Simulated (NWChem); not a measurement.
System: C2H2ClF; SMILES C=C(F)Cl

```xyz
6

C     -1.1824     1.1530     0.0000
C     -0.0579     0.4482     0.0000
F      1.1380     1.0040     0.0000
Cl     0.0280    -1.2671     0.0000
H     -2.1495     0.6546     0.0000
H     -1.1270     2.2422     0.0000
```
Atoms are numbered in this order, from 1.

All runs: NWChem. Coordinates come from a PBE0/def2-SVP optimisation. Total energies compare along this basis series because the functional is fixed.

| level | basis functions | energy (Ha) | highest occupied level (eV) | orbital gap (eV) | dipole (D) |
|---|---|---|---|---|---|
| TPSS/pcseg-1 | 70 | -637.4119 | -6.51 | 5.57 | 1.25 |
| TPSS/aug-pcseg-1 | 114 | -637.4228 | -6.51 | 5.40 | 1.23 |
| TPSS/pcseg-2 | 152 | -637.5606 | -6.49 | 5.46 | 1.19 |
| TPSS/STO-3G | 26 | -630.0725 | -4.06 | 6.12 | 1.35 |
| TPSS/def2-SVP | 70 | -637.1871 | -6.29 | 5.61 | 1.05 |
